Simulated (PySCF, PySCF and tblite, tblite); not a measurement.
# C5H6O2: conformers and averaged spectra, part 3 of 4

PySCF and tblite. Atoms count from 0.

## 17. Couplings, conformer 2: B3LYP/pcJ-1

What the job is given:

```
{"job": {"xc": "B3LYP", "basis": "pcJ-1", "kind": "j"}, "charge": 0, "multiplicity": 1}
C     -2.575294     0.708045     0.282643
C     -1.670937     0.096890    -0.475771
O     -0.428948    -0.190124     0.017963
C      0.457717    -0.819354    -0.793272
O      0.211903    -1.135339    -1.926453
C      1.749645    -1.068179    -0.122968
C      2.019556    -0.734598     1.141583
H     -2.354387     0.995537     1.312940
H     -3.561370     0.927531    -0.127652
H     -1.827585    -0.216994    -1.510832
H      2.484119    -1.564557    -0.762347
H      2.995647    -0.947455     1.584542
H      1.269985    -0.240545     1.764718
```

Log:

```text
coarse grid: 11328 points
cycle   1  E = -344.3215583502  dE =  1.056e+00  |g| = 9.647e-01  |ddm| = 3.111e+00
cycle   2  E = -343.8643202112  dE =  4.572e-01  |g| = 1.834e+00  |ddm| = 1.893e+00
cycle   3  E = -344.4673148537  dE = -6.030e-01  |g| = 3.551e-01  |ddm| = 1.472e+00
cycle   4  E = -344.4900660150  dE = -2.275e-02  |g| = 1.092e-01  |ddm| = 2.896e-01
cycle   5  E = -344.4917735145  dE = -1.707e-03  |g| = 3.522e-02  |ddm| = 7.076e-02
cycle   6  E = -344.4920377314  dE = -2.642e-04  |g| = 8.830e-03  |ddm| = 2.772e-02
cycle   7  E = -344.4920536061  dE = -1.587e-05  |g| = 3.440e-03  |ddm| = 7.606e-03
cycle   8  E = -344.4920562420  dE = -2.636e-06  |g| = 7.356e-04  |ddm| = 2.373e-03
final grid: 110688 points
cycle   9  E = -344.5685060958  dE = -1.651e-04  |g| = 6.621e-03  |ddm| = 2.238e-02
cycle  10  E = -344.5684975946  dE =  8.501e-06  |g| = 8.925e-03  |ddm| = 9.333e-03
cycle  11  E = -344.5685131753  dE = -1.558e-05  |g| = 2.188e-03  |ddm| = 6.938e-03
cycle  12  E = -344.5685139075  dE = -7.322e-07  |g| = 9.496e-04  |ddm| = 1.959e-03
cycle  13  E = -344.5685140450  dE = -1.375e-07  |g| = 3.323e-04  |ddm| = 6.488e-04
cycle  14  E = -344.5685140656  dE = -2.059e-08  |g| = 4.477e-05  |ddm| = 2.330e-04
cycle  15  E = -344.5685140659  dE = -3.697e-10  |g| = 1.816e-05  |ddm| = 3.911e-05
converged SCF energy = -344.5685140659

Indirect spin-spin couplings (Hz)
  i      j    bonds     total        FC       PSO       DSO        SD
  0 C    1 C    1     91.790   100.790    -9.184     0.184         -
  0 C    2 O    2    -11.052   -11.972     0.905     0.015         -
  0 C    3 C    3      4.641     4.224     0.512    -0.095         -
  0 C    4 O    4     -0.158    -0.153    -0.049     0.043         -
  0 C    5 C    4     -0.217    -0.209     0.058    -0.066         -
  0 C    7 H    1    168.497   167.285     0.611     0.602         -
  0 C    8 H    1    175.123   173.908     0.658     0.558         -
  0 C    9 H    2     10.097    11.267    -0.632    -0.538         -
  0 C   10 H    5      0.207     0.238     0.271    -0.301         -
  1 C    2 O    1     22.044    18.736     3.451    -0.143         -
  1 C    3 C    2     -1.767    -1.571    -0.180    -0.015         -
  1 C    4 O    3     -3.095    -3.421     0.331    -0.005         -
  1 C    5 C    3      1.527     1.401     0.217    -0.091         -
  1 C    6 C    4      0.279     0.321     0.024    -0.067         -
  1 C    7 H    2     -7.444    -5.712    -1.302    -0.430         -
  1 C    8 H    2      9.268    10.952    -1.301    -0.383         -
  1 C    9 H    1    197.361   196.606    -0.303     1.058         -
  1 C   10 H    4      1.525     1.552     0.359    -0.386         -
  2 O    3 C    1     33.939    27.966     6.159    -0.186         -
  2 O    5 C    2    -21.054   -21.282     0.246    -0.018         -
  2 O    6 C    3     -1.939    -1.947     0.033    -0.025         -
  2 O    7 H    3     -3.667    -3.960     0.357    -0.064         -
  2 O    8 H    3    -12.277   -12.497    -0.045     0.265         -
  2 O    9 H    2     -1.770    -1.811    -0.099     0.140         -
  2 O   10 H    3     -6.188    -6.281    -0.160     0.253         -
  3 C    4 O    1     28.645    15.199    13.557    -0.112         -
  3 C    5 C    1     82.768    84.791    -2.357     0.334         -
  3 C    6 C    2     -0.155    -0.662     0.499     0.008         -
  3 C    7 H    4     -0.457    -0.504     0.331    -0.285         -
  3 C    8 H    4      0.777     0.768     0.341    -0.332         -
  3 C    9 H    3      3.841     4.288    -0.569     0.122         -
  3 C   10 H    2      6.057     6.458    -0.444     0.043         -
  3 C   11 H    3     14.510    14.485     0.375    -0.350         -
  3 C   12 H    3      8.372     8.417    -0.158     0.113         -
  4 O    5 C    2     -4.669    -4.581    -0.121     0.033         -
  4 O    6 C    3     -2.910    -1.558    -1.416     0.064         -
  4 O    7 H    5     -0.280    -0.386    -0.075     0.181         -
  4 O    9 H    4      0.458     0.260     0.439    -0.241         -
  4 O   10 H    3     -0.454    -0.635     0.153     0.028         -
  4 O   12 H    4      0.411     0.460    -0.276     0.227         -
  5 C    6 C    1     73.536    83.650   -10.271     0.157         -
  5 C    7 H    5      0.490     0.538     0.107    -0.154         -
  5 C    8 H    5      0.966     0.996     0.236    -0.266         -
  5 C    9 H    4     -0.445    -0.415     0.293    -0.323         -
  5 C   10 H    1    173.903   172.939     0.103     0.861         -
  5 C   11 H    2      0.306     2.095    -1.324    -0.465         -
  5 C   12 H    2     -3.746    -1.861    -1.466    -0.418         -
  6 C    7 H    6     -0.156    -0.109    -0.035    -0.012         -
  6 C    8 H    6     -0.177    -0.133     0.166    -0.210         -
  6 C    9 H    5      0.228     0.271     0.267    -0.310         -
  6 C   10 H    2     -0.222     1.490    -1.178    -0.534         -
  6 C   11 H    1    170.100   169.541     0.044     0.516         -
  6 C   12 H    1    172.220   171.729    -0.110     0.602         -
  7 H    8 H    2     -0.650    -0.920     3.848    -3.578         -
  7 H    9 H    3     15.559    15.991     2.699    -3.131         -
  8 H    9 H    3      7.693     8.006     0.267    -0.579         -
  9 H   10 H    5     -0.152    -0.059     1.120    -1.213         -
 10 H   11 H    3     11.984    12.378     0.274    -0.668         -
 10 H   12 H    3     19.151    19.656     2.615    -3.120         -
 11 H   12 H    2      1.889     1.715     3.578    -3.404         -
```

Run time: 36 s. Hardware: 1 thread of Arm Neoverse V2, shared host; peak memory 1 GiB.

This run: HOMO -7.11 eV, LUMO -1.92 eV; dipole 2.20 D.

## 18. Couplings, conformer 3: B3LYP/pcJ-1

What the job is given:

```
{"job": {"xc": "B3LYP", "basis": "pcJ-1", "kind": "j"}, "charge": 0, "multiplicity": 1}
C     -2.534736     0.520057     0.784143
C     -1.938389    -0.563835     0.287441
O     -0.612173    -0.789121     0.033200
C      0.373699     0.103936     0.279707
O      0.208775     1.197218     0.750281
C      1.678347    -0.473090    -0.118412
C      2.801648     0.229703     0.039881
H     -1.995505     1.420073     1.069945
H     -3.619330     0.480346     0.902224
H     -2.499773    -1.458680     0.007671
H      1.669009    -1.482073    -0.538117
H      3.775303    -0.174255    -0.246129
H      2.758757     1.236694     0.466466
```

Log:

```text
coarse grid: 11328 points
cycle   1  E = -344.3166676649  dE =  1.053e+00  |g| = 9.626e-01  |ddm| = 3.074e+00
cycle   2  E = -343.8227966864  dE =  4.939e-01  |g| = 1.876e+00  |ddm| = 1.991e+00
cycle   3  E = -344.4619894959  dE = -6.392e-01  |g| = 3.665e-01  |ddm| = 1.572e+00
cycle   4  E = -344.4859494446  dE = -2.396e-02  |g| = 1.101e-01  |ddm| = 2.980e-01
cycle   5  E = -344.4876003442  dE = -1.651e-03  |g| = 3.948e-02  |ddm| = 7.342e-02
cycle   6  E = -344.4879197956  dE = -3.195e-04  |g| = 1.050e-02  |ddm| = 3.062e-02
cycle   7  E = -344.4879440663  dE = -2.427e-05  |g| = 3.835e-03  |ddm| = 1.032e-02
cycle   8  E = -344.4879474450  dE = -3.379e-06  |g| = 7.188e-04  |ddm| = 2.885e-03
final grid: 110688 points
cycle   9  E = -344.5648847322  dE = -1.607e-04  |g| = 6.842e-03  |ddm| = 1.545e-02
cycle  10  E = -344.5648748272  dE =  9.905e-06  |g| = 9.692e-03  |ddm| = 9.977e-03
cycle  11  E = -344.5648924327  dE = -1.761e-05  |g| = 2.029e-03  |ddm| = 7.073e-03
cycle  12  E = -344.5648929925  dE = -5.599e-07  |g| = 9.379e-04  |ddm| = 1.734e-03
cycle  13  E = -344.5648931239  dE = -1.313e-07  |g| = 3.640e-04  |ddm| = 7.129e-04
cycle  14  E = -344.5648931496  dE = -2.574e-08  |g| = 4.583e-05  |ddm| = 2.661e-04
cycle  15  E = -344.5648931500  dE = -4.171e-10  |g| = 1.719e-05  |ddm| = 3.946e-05
converged SCF energy = -344.5648931500

Indirect spin-spin couplings (Hz)
  i      j    bonds     total        FC       PSO       DSO        SD
  0 C    1 C    1     83.360    92.354    -9.185     0.191         -
  0 C    2 O    2      4.727     2.610     2.082     0.035         -
  0 C    3 C    3      1.434     1.642    -0.199    -0.009         -
  0 C    4 O    4     -4.391    -3.656    -0.713    -0.021         -
  0 C    5 C    4      0.257     0.296     0.027    -0.066         -
  0 C    7 H    1    181.543   180.686     0.175     0.682         -
  0 C    8 H    1    167.162   165.981     0.595     0.586         -
  0 C    9 H    2      6.497     7.751    -0.727    -0.527         -
  0 C   11 H    6     -0.176    -0.123     0.170    -0.222         -
  1 C    2 O    1     27.361    24.335     3.166    -0.140         -
  1 C    3 C    2     -4.137    -3.748    -0.350    -0.039         -
  1 C    4 O    3     -0.216    -0.239     0.013     0.010         -
  1 C    5 C    3      3.645     3.572     0.159    -0.086         -
  1 C    6 C    4      0.806     0.778     0.105    -0.077         -
  1 C    7 H    2     -6.568    -4.989    -1.188    -0.391         -
  1 C    8 H    2      6.719     8.418    -1.358    -0.341         -
  1 C    9 H    1    198.042   197.155    -0.071     0.957         -
  1 C   11 H    5      0.598     0.619     0.253    -0.274         -
  2 O    3 C    1     34.574    28.427     6.333    -0.185         -
  2 O    5 C    2    -26.324   -26.555     0.256    -0.025         -
  2 O    6 C    3     -4.727    -4.072    -0.697     0.043         -
  2 O    7 H    3     -2.387    -2.734     0.277     0.070         -
  2 O    8 H    3     -4.091    -4.659     0.294     0.273         -
  2 O    9 H    2    -25.616   -25.772     0.099     0.058         -
  2 O   10 H    3     -0.547    -0.595     0.198    -0.151         -
  2 O   11 H    4     -1.694    -1.557    -0.294     0.156         -
  2 O   12 H    4      0.262     0.257    -0.160     0.165         -
  3 C    4 O    1     29.649    16.331    13.436    -0.119         -
  3 C    5 C    1     81.246    83.243    -2.333     0.335         -
  3 C    6 C    2      1.637     1.365     0.254     0.017         -
  3 C    7 H    4     -0.370    -0.097    -0.332     0.058         -
  3 C    8 H    4     -0.706    -0.556     0.216    -0.366         -
  3 C    9 H    3      9.917    10.021     0.437    -0.541         -
  3 C   10 H    2      3.153     3.404    -0.250    -0.000         -
  3 C   11 H    3     15.356    15.411     0.302    -0.357         -
  3 C   12 H    3      8.385     8.584    -0.359     0.160         -
  4 O    5 C    2     -2.235    -2.420     0.150     0.035         -
  4 O    6 C    3     -1.648    -1.482    -0.175     0.008         -
  4 O    7 H    5      0.560     0.076     0.810    -0.326         -
  4 O    8 H    5     -1.003    -0.983    -0.170     0.150         -
  4 O    9 H    4     -0.159    -0.248    -0.176     0.265         -
  4 O   10 H    3     -1.646    -1.870    -0.117     0.340         -
  4 O   12 H    4      0.271     0.297     0.131    -0.157         -
  5 C    6 C    1     76.239    86.241   -10.156     0.155         -
  5 C    7 H    5      0.606     0.651     0.180    -0.225         -
  5 C    8 H    5      1.241     1.267     0.263    -0.289         -
  5 C    9 H    4      0.601     0.595     0.286    -0.280         -
  5 C   10 H    1    172.994   172.002     0.109     0.883         -
  5 C   11 H    2      0.939     2.702    -1.286    -0.477         -
  5 C   12 H    2     -4.111    -2.168    -1.525    -0.418         -
  6 C   10 H    2      0.310     2.022    -1.174    -0.538         -
  6 C   11 H    1    170.872   170.311     0.053     0.508         -
  6 C   12 H    1    172.123   171.636    -0.092     0.579         -
  7 H    8 H    2     -0.658    -0.941     3.713    -3.429         -
  7 H    9 H    3     16.624    17.039     2.713    -3.129         -
  7 H   10 H    6     -0.239    -0.123     0.996    -1.112         -
  8 H    9 H    3      9.354     9.711     0.107    -0.464         -
  8 H   10 H    6     -0.191    -0.099     0.948    -1.041         -
 10 H   11 H    3     11.320    11.712     0.304    -0.697         -
 10 H   12 H    3     18.705    19.228     2.610    -3.133         -
 11 H   12 H    2      2.368     2.209     3.646    -3.487         -
```

It took 36 s on 1 thread of Arm Neoverse V2, shared host; peak memory 1 GiB.

In short: HOMO -7.15 eV, LUMO -1.85 eV; dipole 1.73 D.

## 19. Couplings, conformer 4: B3LYP/pcJ-1

What the job is given:

```
{"job": {"xc": "B3LYP", "basis": "pcJ-1", "kind": "j"}, "charge": 0, "multiplicity": 1}
C     -2.478492    -0.038827    -1.147586
C     -1.807211     0.266989    -0.038006
O     -0.517385    -0.030463     0.312143
C      0.341024    -0.731040    -0.462754
O      0.078228    -1.171923    -1.549441
C      1.658884    -0.895357     0.189590
C      1.974123    -0.423732     1.398117
H     -2.047191    -0.604988    -1.969427
H     -3.512340     0.305212    -1.213813
H     -2.261451     0.836915     0.775907
H      2.374401    -1.454716    -0.418247
H      2.968346    -0.582131     1.823184
H      1.245798     0.133691     1.991970
```

Log:

```text
coarse grid: 11328 points
cycle   1  E = -344.3157168511  dE =  1.056e+00  |g| = 9.611e-01  |ddm| = 3.090e+00
cycle   2  E = -343.8385624342  dE =  4.772e-01  |g| = 1.849e+00  |ddm| = 1.892e+00
cycle   3  E = -344.4607859270  dE = -6.222e-01  |g| = 3.655e-01  |ddm| = 1.498e+00
cycle   4  E = -344.4849053983  dE = -2.412e-02  |g| = 1.083e-01  |ddm| = 2.979e-01
cycle   5  E = -344.4864976080  dE = -1.592e-03  |g| = 3.974e-02  |ddm| = 7.176e-02
cycle   6  E = -344.4868211147  dE = -3.235e-04  |g| = 1.075e-02  |ddm| = 3.044e-02
cycle   7  E = -344.4868470238  dE = -2.591e-05  |g| = 3.535e-03  |ddm| = 9.487e-03
cycle   8  E = -344.4868497487  dE = -2.725e-06  |g| = 7.190e-04  |ddm| = 2.395e-03
final grid: 110688 points
cycle   9  E = -344.5637263054  dE = -1.607e-04  |g| = 6.930e-03  |ddm| = 1.834e-02
cycle  10  E = -344.5637150273  dE =  1.128e-05  |g| = 1.000e-02  |ddm| = 1.033e-02
cycle  11  E = -344.5637342324  dE = -1.921e-05  |g| = 2.386e-03  |ddm| = 7.492e-03
cycle  12  E = -344.5637350951  dE = -8.627e-07  |g| = 9.421e-04  |ddm| = 1.935e-03
cycle  13  E = -344.5637352276  dE = -1.326e-07  |g| = 3.556e-04  |ddm| = 7.033e-04
cycle  14  E = -344.5637352519  dE = -2.424e-08  |g| = 4.518e-05  |ddm| = 2.564e-04
cycle  15  E = -344.5637352523  dE = -4.171e-10  |g| = 1.627e-05  |ddm| = 3.883e-05
converged SCF energy = -344.5637352523

Indirect spin-spin couplings (Hz)
  i      j    bonds     total        FC       PSO       DSO        SD
  0 C    1 C    1     83.752    92.718    -9.159     0.192         -
  0 C    2 O    2      4.837     2.609     2.193     0.034         -
  0 C    3 C    3      1.322     1.536    -0.204    -0.010         -
  0 C    4 O    4     -4.311    -3.576    -0.716    -0.020         -
  0 C    5 C    4      0.180     0.213     0.035    -0.068         -
  0 C    7 H    1    181.403   180.530     0.189     0.684         -
  0 C    8 H    1    167.178   165.978     0.611     0.589         -
  0 C    9 H    2      6.486     7.736    -0.727    -0.523         -
  1 C    2 O    1     26.638    23.706     3.076    -0.143         -
  1 C    3 C    2     -4.017    -3.640    -0.339    -0.038         -
  1 C    4 O    3     -0.204    -0.238     0.023     0.010         -
  1 C    5 C    3      2.768     2.684     0.176    -0.092         -
  1 C    7 H    2     -6.586    -5.011    -1.185    -0.390         -
  1 C    8 H    2      6.956     8.649    -1.354    -0.340         -
  1 C    9 H    1    197.779   196.888    -0.075     0.966         -
  1 C   10 H    4      1.677     1.712     0.364    -0.399         -
  2 O    3 C    1     35.052    29.069     6.171    -0.189         -
  2 O    5 C    2    -21.736   -21.944     0.227    -0.019         -
  2 O    6 C    3     -2.014    -2.054     0.064    -0.024         -
  2 O    7 H    3     -2.460    -2.809     0.283     0.066         -
  2 O    8 H    3     -4.298    -4.885     0.318     0.270         -
  2 O    9 H    2    -26.123   -26.246     0.075     0.048         -
  2 O   10 H    3     -6.657    -6.730    -0.180     0.253         -
  2 O   12 H    4      0.178     0.135     0.324    -0.281         -
  3 C    4 O    1     29.094    15.339    13.871    -0.115         -
  3 C    5 C    1     81.961    83.949    -2.322     0.335         -
  3 C    6 C    2     -0.347    -0.834     0.479     0.007         -
  3 C    7 H    4     -0.344    -0.067    -0.330     0.054         -
  3 C    8 H    4     -0.696    -0.544     0.215    -0.367         -
  3 C    9 H    3      9.867     9.969     0.439    -0.540         -
  3 C   10 H    2      6.285     6.678    -0.444     0.051         -
  3 C   11 H    3     14.341    14.316     0.373    -0.348         -
  3 C   12 H    3      8.275     8.317    -0.148     0.106         -
  4 O    5 C    2     -4.687    -4.570    -0.147     0.030         -
  4 O    6 C    3     -2.997    -1.544    -1.516     0.063         -
  4 O    7 H    5      0.539     0.061     0.798    -0.320         -
  4 O    8 H    5     -0.981    -0.961    -0.173     0.152         -
  4 O   10 H    3     -0.563    -0.730     0.149     0.019         -
  4 O   12 H    4      0.434     0.467    -0.257     0.224         -
  5 C    6 C    1     73.721    83.836   -10.272     0.157         -
  5 C    7 H    5      0.591     0.630     0.179    -0.218         -
  5 C    8 H    5      1.151     1.184     0.263    -0.295         -
  5 C    9 H    4      0.887     0.917     0.286    -0.316         -
  5 C   10 H    1    173.293   172.339     0.090     0.864         -
  5 C   11 H    2      0.288     2.081    -1.328    -0.466         -
  5 C   12 H    2     -3.774    -1.884    -1.470    -0.420         -
  6 C    7 H    6     -0.232    -0.177     0.172    -0.227         -
  6 C    8 H    6     -0.162    -0.135     0.203    -0.230         -
  6 C   10 H    2     -0.105     1.606    -1.180    -0.531         -
  6 C   11 H    1    169.849   169.262     0.070     0.517         -
  6 C   12 H    1    171.772   171.250    -0.080     0.602         -
  7 H    8 H    2     -0.768    -1.053     3.715    -3.429         -
  7 H    9 H    3     16.575    16.989     2.711    -3.125         -
  8 H    9 H    3      9.331     9.686     0.097    -0.451         -
  9 H   10 H    5      0.171     0.269     1.383    -1.481         -
 10 H   11 H    3     11.946    12.343     0.261    -0.658         -
 10 H   12 H    3     19.087    19.594     2.616    -3.122         -
 11 H   12 H    2      1.918     1.740     3.586    -3.408         -
```

It took 35 s on 1 thread of Arm Neoverse V2, shared host; peak memory 1 GiB.

This run: HOMO -7.12 eV, LUMO -1.85 eV; dipole 2.35 D.

[end of part 3 of 4]
